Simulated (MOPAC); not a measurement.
# PM3 run of C8H6BF3Se (SMILES CC#CB1C=CC=C(C(F)(F)F)[Se]1)

What is the adiabatic ionisation energy of C8H6BF3Se at PM3? 

The results are computed with MOPAC 23.2.5.

7 further runs of the same task are left out: 2 that didn't finish, 5 set aside as unsound or not needed.

## 1. The system as given

C8H6BF3Se: 19 atoms, total charge 0, spin state singlet. As SMILES, `CC#CB1C=CC=C(C(F)(F)F)[Se]1`. All atoms were displaced at random from a relaxed shape. The run starts from this shape.

Some bond lengths: C1–C2 1.446 Å, C2–C3 1.206 Å, C3–B4 1.486 Å, B4–C5 1.502 Å, C5–C6 1.364 Å, C6–C7 1.398 Å, C7–C8 1.370 Å, C8–C9 1.482 Å, C9–F10 1.341 Å, C9–F11 1.352 Å, C9–F12 1.331 Å, B4–Se13 1.946 Å, C8–Se13 1.875 Å, C1–H14 1.089 Å, C1–H15 1.098 Å, C1–H16 1.087 Å. Some angles: C1–C2–C3 178.2°, C2–C3–B4 178.2°, C3–B4–C5 122.8°, C3–B4–Se13 118.0°, C5–B4–Se13 119.2°, B4–C5–C6 125.6°, C5–C6–C7 125.6°, C6–C7–C8 126.2°, C7–C8–C9 120.6°, C7–C8–Se13 125.1°.

## 2. A structure relaxation at PM3

calc.mop

```
PM3 CYCLES=600 MULLIK GNORM=0.05 PRECISE DISP AUX(PRECISION=6) THREADS=1
C8H6BF3Se charge 0
CC#CB1C=CC=C(C(F)(F)F)[Se]1
C     -4.680211     0.543078    -0.005737
C     -3.254788     0.300352     0.005662
C     -2.061824     0.124065    -0.013009
B     -0.598796    -0.135013    -0.019222
C     -0.017570    -1.519928    -0.011641
C      1.311831    -1.823341     0.000815
C      2.358240    -0.896369    -0.023053
C      2.230210     0.467972    -0.026032
C      3.428935     1.339176     0.001550
F      4.446079     0.845552    -0.718933
F      3.912034     1.500810     1.254311
F      3.195992     2.562339    -0.468989
Se     0.601375     1.397152    -0.030027
H     -4.915544     1.490214    -0.487813
H     -5.054788     0.589321     1.025249
H     -5.212516    -0.269143    -0.494062
H     -0.689735    -2.371034     0.006692
H      1.618224    -2.881791     0.010196
H      3.379095    -1.275311    -0.003546
```

Command:

```
$ mopac calc.mop
```

calc.out:

```text
MOPAC v23.2.5
PM3 CALCULATION RESULTS

 *  PM3        - The PM3 Hamiltonian to be used
 *  PRECISE    - TIGHTER CRITERIA TO BE USED
 *  THREADS=1  - MULTI-THREADING NOT USED
 *  CYCLES=    - DO A MAXIMUM OF 600 STEPS
 *  GNORM      - EXIT WHEN GRADIENT NORM DROPS BELOW 0.050
 *  AUX        - OUTPUT AUXILIARY INFORMATION
 *  DISP       - PRINT DISPERSION AND HYDROGEN BOND ENERGIES
 *  MULLIK     - THE MULLIKEN ANALYSIS TO BE PERFORMED
PM3 CYCLES=600 MULLIK GNORM=0.05 PRECISE DISP AUX(PRECISION=6) THREADS=1
 C8H6BF3Se charge 0
 CC#CB1C=CC=C(C(F)(F)F)[Se]1
   ATOM   CHEMICAL          X               Y               Z
  NUMBER   SYMBOL      (ANGSTROMS)     (ANGSTROMS)     (ANGSTROMS)

     1       C         -4.68021100  *   0.54307800  *  -0.00573700  *
     2       C         -3.25478800  *   0.30035200  *   0.00566200  *
     3       C         -2.06182400  *   0.12406500  *  -0.01300900  *
     4       B         -0.59879600  *  -0.13501300  *  -0.01922200  *
     5       C         -0.01757000  *  -1.51992800  *  -0.01164100  *
     6       C          1.31183100  *  -1.82334100  *   0.00081500  *
[... 11 lines of this table left out ...]
    18       H          1.61822400  *  -2.88179100  *   0.01019600  *
    19       H          3.37909500  *  -1.27531100  *  -0.00354600  *

          CARTESIAN COORDINATES

    NO.       ATOM           X           Y           Z

     1         C         -4.6802      0.5431     -0.0057
     2         C         -3.2548      0.3004      0.0057
     3         C         -2.0618      0.1241     -0.0130
     4         B         -0.5988     -0.1350     -0.0192
     5         C         -0.0176     -1.5199     -0.0116
     6         C          1.3118     -1.8233      0.0008
[... 11 lines of this table left out ...]
    18         H          1.6182     -2.8818      0.0102
    19         H          3.3791     -1.2753     -0.0035

           Empirical Formula: C8 H6 B F3 Se  =    19 atoms

      MOLECULAR POINT GROUP   :   C1

      RHF CALCULATION, NO. OF DOUBLY OCCUPIED LEVELS = 34

          Geometry optimization using EF

          DIAGONAL MATRIX USED AS START HESSIAN

 CYCLE:     1 TIME:   0.023 TIME LEFT:  2.00D  GRAD.:   130.620 HEAT: -107.3853
 CYCLE:     2 TIME:   0.031 TIME LEFT:  2.00D  GRAD.:    65.572 HEAT: -110.5865
 CYCLE:     3 TIME:   0.008 TIME LEFT:  2.00D  GRAD.:    59.854 HEAT: -112.3303
 CYCLE:     4 TIME:   0.023 TIME LEFT:  2.00D  GRAD.:    52.062 HEAT: -113.0725
 CYCLE:     5 TIME:   0.008 TIME LEFT:  2.00D  GRAD.:    67.128 HEAT: -113.1140
 CYCLE:     6 TIME:   0.016 TIME LEFT:  2.00D  GRAD.:    27.494 HEAT: -113.8343
 CYCLE:     7 TIME:   0.023 TIME LEFT:  2.00D  GRAD.:    27.692 HEAT: -113.9666
 CYCLE:     8 TIME:   0.008 TIME LEFT:  2.00D  GRAD.:    23.619 HEAT: -114.1082
 CYCLE:     9 TIME:   0.008 TIME LEFT:  2.00D  GRAD.:    21.160 HEAT: -114.3013
 CYCLE:    10 TIME:   0.008 TIME LEFT:  2.00D  GRAD.:    28.570 HEAT: -114.4647
 CYCLE:    11 TIME:   0.016 TIME LEFT:  2.00D  GRAD.:    23.887 HEAT: -114.7603
 CYCLE:    12 TIME:   0.008 TIME LEFT:  2.00D  GRAD.:    42.076 HEAT: -114.8304
 CYCLE:    13 TIME:   0.008 TIME LEFT:  2.00D  GRAD.:    35.877 HEAT: -114.9324
 CYCLE:    14 TIME:   0.016 TIME LEFT:  2.00D  GRAD.:    21.435 HEAT: -115.2643
 CYCLE:    15 TIME:   0.016 TIME LEFT:  2.00D  GRAD.:    19.549 HEAT: -115.3501
 CYCLE:    16 TIME:   0.008 TIME LEFT:  2.00D  GRAD.:    14.377 HEAT: -115.5110
 CYCLE:    17 TIME:   0.008 TIME LEFT:  2.00D  GRAD.:     9.713 HEAT: -115.6353
 CYCLE:    18 TIME:   0.008 TIME LEFT:  2.00D  GRAD.:     9.376 HEAT: -115.7321
 CYCLE:    19 TIME:   0.023 TIME LEFT:  2.00D  GRAD.:    14.517 HEAT: -115.7466
 CYCLE:    20 TIME:   0.008 TIME LEFT:  2.00D  GRAD.:     8.224 HEAT: -115.7987
 CYCLE:    21 TIME:   0.008 TIME LEFT:  2.00D  GRAD.:     7.548 HEAT: -115.8162
 CYCLE:    22 TIME:   0.008 TIME LEFT:  2.00D  GRAD.:     4.990 HEAT: -115.8379
 CYCLE:    23 TIME:   0.016 TIME LEFT:  2.00D  GRAD.:     3.658 HEAT: -115.8520
 CYCLE:    24 TIME:   0.008 TIME LEFT:  2.00D  GRAD.:     3.075 HEAT: -115.8642
 CYCLE:    25 TIME:   0.008 TIME LEFT:  2.00D  GRAD.:     2.963 HEAT: -115.8737
 CYCLE:    26 TIME:   0.008 TIME LEFT:  2.00D  GRAD.:     2.987 HEAT: -115.8838
 CYCLE:    27 TIME:   0.016 TIME LEFT:  2.00D  GRAD.:     2.835 HEAT: -115.8957
 CYCLE:    28 TIME:   0.008 TIME LEFT:  2.00D  GRAD.:     4.238 HEAT: -115.9177
 CYCLE:    29 TIME:   0.008 TIME LEFT:  2.00D  GRAD.:     4.480 HEAT: -115.9373
 CYCLE:    30 TIME:   0.008 TIME LEFT:  2.00D  GRAD.:     4.182 HEAT: -115.9693
 CYCLE:    31 TIME:   0.016 TIME LEFT:  2.00D  GRAD.:     3.898 HEAT: -116.0062
 CYCLE:    32 TIME:   0.008 TIME LEFT:  2.00D  GRAD.:     4.074 HEAT: -116.0299
 CYCLE:    33 TIME:   0.008 TIME LEFT:  2.00D  GRAD.:     4.430 HEAT: -116.0742
 CYCLE:    34 TIME:   0.008 TIME LEFT:  2.00D  GRAD.:     4.345 HEAT: -116.1128
 CYCLE:    35 TIME:   0.016 TIME LEFT:  2.00D  GRAD.:     3.422 HEAT: -116.1417
 CYCLE:    36 TIME:   0.008 TIME LEFT:  2.00D  GRAD.:     3.191 HEAT: -116.1658
 CYCLE:    37 TIME:   0.008 TIME LEFT:  2.00D  GRAD.:     3.570 HEAT: -116.1901
 CYCLE:    38 TIME:   0.008 TIME LEFT:  2.00D  GRAD.:     3.835 HEAT: -116.2275
 CYCLE:    39 TIME:   0.008 TIME LEFT:  2.00D  GRAD.:     3.570 HEAT: -116.2569
 CYCLE:    40 TIME:   0.016 TIME LEFT:  2.00D  GRAD.:     2.247 HEAT: -116.2764
 CYCLE:    41 TIME:   0.008 TIME LEFT:  2.00D  GRAD.:     2.111 HEAT: -116.2851
 CYCLE:    42 TIME:   0.008 TIME LEFT:  2.00D  GRAD.:     1.649 HEAT: -116.2883
 CYCLE:    43 TIME:   0.008 TIME LEFT:  2.00D  GRAD.:     0.763 HEAT: -116.2896
 CYCLE:    44 TIME:   0.016 TIME LEFT:  2.00D  GRAD.:     0.427 HEAT: -116.2902
 CYCLE:    45 TIME:   0.008 TIME LEFT:  2.00D  GRAD.:     0.416 HEAT: -116.2906
 CYCLE:    46 TIME:   0.008 TIME LEFT:  2.00D  GRAD.:     0.379 HEAT: -116.2910
 CYCLE:    47 TIME:   0.008 TIME LEFT:  2.00D  GRAD.:     0.285 HEAT: -116.2911
 CYCLE:    48 TIME:   0.016 TIME LEFT:  2.00D  GRAD.:     0.291 HEAT: -116.2913
 CYCLE:    49 TIME:   0.008 TIME LEFT:  2.00D  GRAD.:     0.344 HEAT: -116.2916
 CYCLE:    50 TIME:   0.008 TIME LEFT:  2.00D  GRAD.:     0.401 HEAT: -116.2919
 CYCLE:    51 TIME:   0.008 TIME LEFT:  2.00D  GRAD.:     0.544 HEAT: -116.2924
 CYCLE:    52 TIME:   0.016 TIME LEFT:  2.00D  GRAD.:     0.462 HEAT: -116.2928
 CYCLE:    53 TIME:   0.008 TIME LEFT:  2.00D  GRAD.:     0.777 HEAT: -116.2940
 CYCLE:    54 TIME:   0.008 TIME LEFT:  2.00D  GRAD.:     0.806 HEAT: -116.2947
 CYCLE:    55 TIME:   0.016 TIME LEFT:  2.00D  GRAD.:     3.945 HEAT: -116.2908
 CYCLE:    56 TIME:   0.008 TIME LEFT:  2.00D  GRAD.:     1.043 HEAT: -116.2983
 CYCLE:    57 TIME:   0.008 TIME LEFT:  2.00D  GRAD.:     0.470 HEAT: -116.2990
 CYCLE:    58 TIME:   0.016 TIME LEFT:  2.00D  GRAD.:     0.721 HEAT: -116.2997
 CYCLE:    59 TIME:   0.008 TIME LEFT:  2.00D  GRAD.:     0.918 HEAT: -116.3002
 CYCLE:    60 TIME:   0.008 TIME LEFT:  2.00D  GRAD.:     1.392 HEAT: -116.3014
 CYCLE:    61 TIME:   0.016 TIME LEFT:  2.00D  GRAD.:     0.589 HEAT: -116.3023
 CYCLE:    62 TIME:   0.008 TIME LEFT:  2.00D  GRAD.:     0.614 HEAT: -116.3033
 CYCLE:    63 TIME:   0.008 TIME LEFT:  2.00D  GRAD.:     0.953 HEAT: -116.3048
 CYCLE:    64 TIME:   0.016 TIME LEFT:  2.00D  GRAD.:     0.652 HEAT: -116.3062
 CYCLE:    65 TIME:   0.008 TIME LEFT:  2.00D  GRAD.:     0.674 HEAT: -116.3068
 CYCLE:    66 TIME:   0.008 TIME LEFT:  2.00D  GRAD.:     0.678 HEAT: -116.3075
 CYCLE:    67 TIME:   0.016 TIME LEFT:  2.00D  GRAD.:     0.539 HEAT: -116.3080
 CYCLE:    68 TIME:   0.008 TIME LEFT:  2.00D  GRAD.:     0.695 HEAT: -116.3087
 CYCLE:    69 TIME:   0.008 TIME LEFT:  2.00D  GRAD.:     0.609 HEAT: -116.3094
 CYCLE:    70 TIME:   0.008 TIME LEFT:  2.00D  GRAD.:     0.656 HEAT: -116.3102
 CYCLE:    71 TIME:   0.016 TIME LEFT:  2.00D  GRAD.:     0.726 HEAT: -116.3108
 CYCLE:    72 TIME:   0.008 TIME LEFT:  2.00D  GRAD.:     1.084 HEAT: -116.3121
 CYCLE:    73 TIME:   0.008 TIME LEFT:  2.00D  GRAD.:     0.790 HEAT: -116.3133
 CYCLE:    74 TIME:   0.016 TIME LEFT:  2.00D  GRAD.:     0.921 HEAT: -116.3142
 CYCLE:    75 TIME:   0.008 TIME LEFT:  2.00D  GRAD.:     0.485 HEAT: -116.3147
 CYCLE:    76 TIME:   0.008 TIME LEFT:  2.00D  GRAD.:     0.468 HEAT: -116.3152
 CYCLE:    77 TIME:   0.016 TIME LEFT:  2.00D  GRAD.:     1.795 HEAT: -116.3159
 CYCLE:    78 TIME:   0.008 TIME LEFT:  2.00D  GRAD.:     0.461 HEAT: -116.3168
 CYCLE:    79 TIME:   0.008 TIME LEFT:  2.00D  GRAD.:     0.350 HEAT: -116.3173
 CYCLE:    80 TIME:   0.008 TIME LEFT:  2.00D  GRAD.:     0.714 HEAT: -116.3185
 CYCLE:    81 TIME:   0.016 TIME LEFT:  2.00D  GRAD.:     0.524 HEAT: -116.3189
 CYCLE:    82 TIME:   0.008 TIME LEFT:  2.00D  GRAD.:     0.857 HEAT: -116.3199
 CYCLE:    83 TIME:   0.008 TIME LEFT:  2.00D  GRAD.:     0.289 HEAT: -116.3203
 CYCLE:    84 TIME:   0.016 TIME LEFT:  2.00D  GRAD.:     0.238 HEAT: -116.3205
 CYCLE:    85 TIME:   0.008 TIME LEFT:  2.00D  GRAD.:     0.436 HEAT: -116.3207
 CYCLE:    86 TIME:   0.008 TIME LEFT:  2.00D  GRAD.:     0.304 HEAT: -116.3207
 CYCLE:    87 TIME:   0.008 TIME LEFT:  2.00D  GRAD.:     0.207 HEAT: -116.3209
 CYCLE:    88 TIME:   0.016 TIME LEFT:  2.00D  GRAD.:     0.294 HEAT: -116.3209
 CYCLE:    89 TIME:   0.008 TIME LEFT:  2.00D  GRAD.:     0.345 HEAT: -116.3210
 CYCLE:    90 TIME:   0.008 TIME LEFT:  2.00D  GRAD.:     0.316 HEAT: -116.3211
 CYCLE:    91 TIME:   0.016 TIME LEFT:  2.00D  GRAD.:     0.270 HEAT: -116.3212
 CYCLE:    92 TIME:   0.008 TIME LEFT:  2.00D  GRAD.:     0.167 HEAT: -116.3213
 CYCLE:    93 TIME:   0.008 TIME LEFT:  2.00D  GRAD.:     0.132 HEAT: -116.3213
 CYCLE:    94 TIME:   0.008 TIME LEFT:  2.00D  GRAD.:     0.133 HEAT: -116.3213
 CYCLE:    95 TIME:   0.016 TIME LEFT:  2.00D  GRAD.:     0.356 HEAT: -116.3213
 CYCLE:    96 TIME:   0.008 TIME LEFT:  2.00D  GRAD.:     0.105 HEAT: -116.3214
 CYCLE:    97 TIME:   0.008 TIME LEFT:  2.00D  GRAD.:     0.060 HEAT: -116.3214
 CYCLE:    98 TIME:   0.008 TIME LEFT:  2.00D  GRAD.:     0.055 HEAT: -116.3214
 CYCLE:    99 TIME:   0.016 TIME LEFT:  2.00D  GRAD.:     0.319 HEAT: -116.3213
 CYCLE:   100 TIME:   0.008 TIME LEFT:  2.00D  GRAD.:     1.018 HEAT: -116.3209
 CYCLE:   101 TIME:   0.008 TIME LEFT:  2.00D  GRAD.:     0.077 HEAT: -116.3215
 CYCLE:   102 TIME:   0.016 TIME LEFT:  2.00D  GRAD.:     0.158 HEAT: -116.3215
 CYCLE:   103 TIME:   0.008 TIME LEFT:  2.00D  GRAD.:     0.298 HEAT: -116.3216
 CYCLE:   104 TIME:   0.008 TIME LEFT:  2.00D  GRAD.:     1.056 HEAT: -116.3213
 CYCLE:   105 TIME:   0.016 TIME LEFT:  2.00D  GRAD.:     0.159 HEAT: -116.3214
 CYCLE:   106 TIME:   0.008 TIME LEFT:  2.00D  GRAD.:     0.195 HEAT: -116.3216
 CYCLE:   107 TIME:   0.016 TIME LEFT:  2.00D  GRAD.:     0.710 HEAT: -116.3215
 CYCLE:   108 TIME:   0.008 TIME LEFT:  2.00D  GRAD.:     0.076 HEAT: -116.3216
 CYCLE:   109 TIME:   0.016 TIME LEFT:  2.00D  GRAD.:     0.021 HEAT: -116.3216

     GRADIENT =  0.02107 IS LESS THAN CUTOFF =  0.05000

 -------------------------------------------------------------------------------
 PM3 CYCLES=600 MULLIK GNORM=0.05 PRECISE DISP AUX(PRECISION=6) THREADS=1
 C8H6BF3Se charge 0
 CC#CB1C=CC=C(C(F)(F)F)[Se]1

     GEOMETRY OPTIMISED USING EIGENVECTOR FOLLOWING (EF).
     SCF FIELD WAS ACHIEVED

                              PM3 CALCULATION

          FINAL HEAT OF FORMATION =       -116.32164 KCAL/MOL =    -486.68972 KJ/MOL

          TOTAL ENERGY            =     -61161.39676 KCAL/MOL = ELECTRONIC ENERGY + CORE-CORE REPULSION
          ENERGY OF ATOMS         =      61045.07513 KCAL/MOL
                              SUM =       -116.32164 KCAL/MOL
          DISPERSION ENERGY       =          0.00000 KCAL/MOL
                              SUM =       -116.32164 KCAL/MOL = FINAL HEAT OF FORMATION

          TOTAL ENERGY            =      -2652.20918 EV
          ELECTRONIC ENERGY       =     -11325.67079 EV
          CORE-CORE REPULSION     =       8673.46160 EV
          COSMO AREA              =        217.87 SQUARE ANGSTROMS
          COSMO VOLUME            =        220.39 CUBIC ANGSTROMS

          GRADIENT NORM           =          0.02107          =       0.00483 PER ATOM
          IONIZATION POTENTIAL    =          9.932293 EV
          HOMO LUMO ENERGIES (EV) =         -9.932 -1.715
          NO. OF FILLED LEVELS    =         34
          MOLECULAR WEIGHT        =        248.9006         POINT GROUP:  C1

          MOLECULAR DIMENSIONS (Angstroms)

            Atom       Atom       Distance
            H    16    F    11     9.48894
            H    18    H    14     5.53344
            F    10    H    15     3.49883

          SCF CALCULATIONS        =        117

          WALL-CLOCK TIME         =      1.188 SECONDS
          COMPUTATION TIME        =      1.183 SECONDS

   ATOM   CHEMICAL          X               Y               Z
  NUMBER   SYMBOL      (ANGSTROMS)     (ANGSTROMS)     (ANGSTROMS)

     1       C         -4.50089732  *   0.77119350  *  -0.11715564  *
     2       C         -3.12220624  *   0.39580788  *  -0.07272486  *
     3       C         -1.96011753  *   0.08557087  *  -0.03507139  *
     4       B         -0.56286908  *  -0.26147251  *   0.00830659  *
     5       C          0.00361139  *  -1.62278355  *   0.08895648  *
     6       C          1.32765590  *  -1.90638400  *   0.12721626  *
[... 11 lines of this table left out ...]
    18       H          1.64900332  *  -2.95618001  *   0.18737582  *
    19       H          3.42304968  *  -1.34208796  *   0.13484080  *

                             CARTESIAN COORDINATES

   1    C       -4.500897322     0.771193505    -0.117155641
   2    C       -3.122206243     0.395807875    -0.072724862
   3    C       -1.960117532     0.085570870    -0.035071387
   4    B       -0.562869079    -0.261472506     0.008306586
   5    C        0.003611387    -1.622783553     0.088956481
   6    C        1.327655902    -1.906383999     0.127216262
[... 11 lines of this table left out ...]
  18    H        1.649003316    -2.956180012     0.187375820
  19    H        3.423049680    -1.342087959     0.134840802

           Empirical Formula: C8 H6 B F3 Se  =    19 atoms

      MOLECULAR POINT GROUP   :   C1

                  EIGENVALUES
 -38.15664 -34.81124 -33.91385 -29.45210 -27.93822 -24.99465 -24.43386 -24.38007
 -22.41928 -20.42118 -19.87118 -19.44740 -19.04556 -18.91879 -17.27685 -17.18377
 -17.07318 -16.76356 -16.34895 -16.26130 -16.02567 -15.99971 -15.69698 -15.11360
 -14.92662 -14.89917 -14.07987 -13.55699 -12.79537 -11.87805 -11.41721 -10.84706
 -10.18998  -9.93229  -1.71450  -1.52542  -0.40972  -0.25238   1.06886   1.27103
   1.77556   2.29545   2.64093   2.69212   2.73176   2.80348   2.80895   3.10757
   3.50608   3.64609   3.80958   4.04993   4.12663   4.14074   4.44980   4.89553
   5.23596   6.52406

              NET ATOMIC CHARGES AND DIPOLE CONTRIBUTIONS

  ATOM NO.   TYPE          CHARGE      No. of ELECS.   s-Pop       p-Pop
    1          C           0.020522        3.9795     1.09182     2.88766
    2          C          -0.089794        4.0898     1.21491     2.87488
    3          C          -0.146617        4.1466     1.17175     2.97487
    4          B          -0.158934        3.1589     0.92793     2.23101
    5          C          -0.091264        4.0913     1.15966     2.93161
    6          C          -0.016673        4.0167     1.18288     2.83379
[... 11 lines of this table left out ...]
   18          H           0.098800        0.9012     0.90120
   19          H           0.116803        0.8832     0.88320
 DIPOLE           X         Y         Z       TOTAL
 POINT-CHG.    -2.173    -1.179     0.040     2.472
 HYBRID        -0.110    -1.684     0.088     1.690
 SUM           -2.283    -2.864     0.128     3.664

          ATOMIC ORBITAL ELECTRON POPULATIONS

     Atom    s        px        py        pz
    1  C   1.09182   0.87945   0.99960   1.00861
    2  C   1.21491   0.96174   1.00812   0.90503
    3  C   1.17175   0.96623   0.98655   1.02209
    4  B   0.92793   0.85144   0.87395   0.50562
    5  C   1.15966   0.95830   1.03381   0.93949
    6  C   1.18288   0.94276   0.97053   0.92051
[... 5 lines of this table left out ...]
   12  F   1.76988   1.91941   1.46401   1.96951
   13 Se   1.81006   0.96250   1.26322   1.67853
   14  H   0.94335
   15  H   0.94094
   16  H   0.94490
   17  H   0.88930
   18  H   0.90120
   19  H   0.88320

           MULLIKEN POPULATION ANALYSIS

        MULLIKEN POPULATIONS AND CHARGES

      NO.  ATOM   POPULATION      CHARGE
        1    C     4.185038     -0.185038
        2    C     4.109559     -0.109559
        3    C     4.277657     -0.277657
        4    B     2.774094      0.225906
        5    C     4.296130     -0.296130
        6    C     4.105422     -0.105422
[... 11 lines of this table left out ...]
       18    H     0.813098      0.186902
       19    H     0.789993      0.210007

 *                    *
 * JOB ENDED NORMALLY *
 *                    *

 TOTAL JOB TIME:             1.20 SECONDS

 == MOPAC DONE ==
```

Run time: 1.5 s. Hardware: 1 thread of Arm Neoverse N1, shared host.

Step by step:

```
step  energy from the first frame kept (eV)  largest force (eV/Å)
   0                                 0.0000                2.8747
   5                                -0.2797                0.5964
  10                                -0.3198                0.4412
  15                                -0.3524                0.2959
  20                                -0.3656                0.2098
  25                                -0.3685                0.0412
  30                                -0.3738                0.0965
  35                                -0.3808                0.0593
  40                                -0.3859                0.0442
  45                                -0.3862                0.0066
  50                                -0.3862                0.0110
  55                                -0.3865                0.0274
  60                                -0.3867                0.0126
  65                                -0.3869                0.0157
  70                                -0.3870                0.0162
  75                                -0.3872                0.0105
  80                                -0.3874                0.0113
  85                                -0.3875                0.0072
  90                                -0.3875                0.0067
  95                                -0.3875                0.0019
 100                                -0.3875                0.0015
 105                                -0.3875                0.0049
 108                                -0.3875                0.0004
```

After the run. Some bond lengths: C1–C2 1.430 Å, C2–C3 1.203 Å, C3–B4 1.440 Å, B4–C5 1.477 Å, C5–C6 1.355 Å, C6–C7 1.437 Å, C7–C8 1.340 Å, C8–C9 1.513 Å, C9–F10 1.353 Å, C9–F11 1.353 Å, C9–F12 1.351 Å, B4–Se13 1.832 Å, C8–Se13 1.859 Å, C1–H14 1.098 Å, C1–H15 1.099 Å, C1–H16 1.098 Å. Some angles: C1–C2–C3 179.7°, C2–C3–B4 179.0°, C3–B4–C5 126.6°, C3–B4–Se13 113.1°, C5–B4–Se13 120.3°, B4–C5–C6 124.7°, C5–C6–C7 126.0°, C6–C7–C8 123.8°, C7–C8–C9 124.0°, C7–C8–Se13 124.4°.

[end of part 1 of 2]
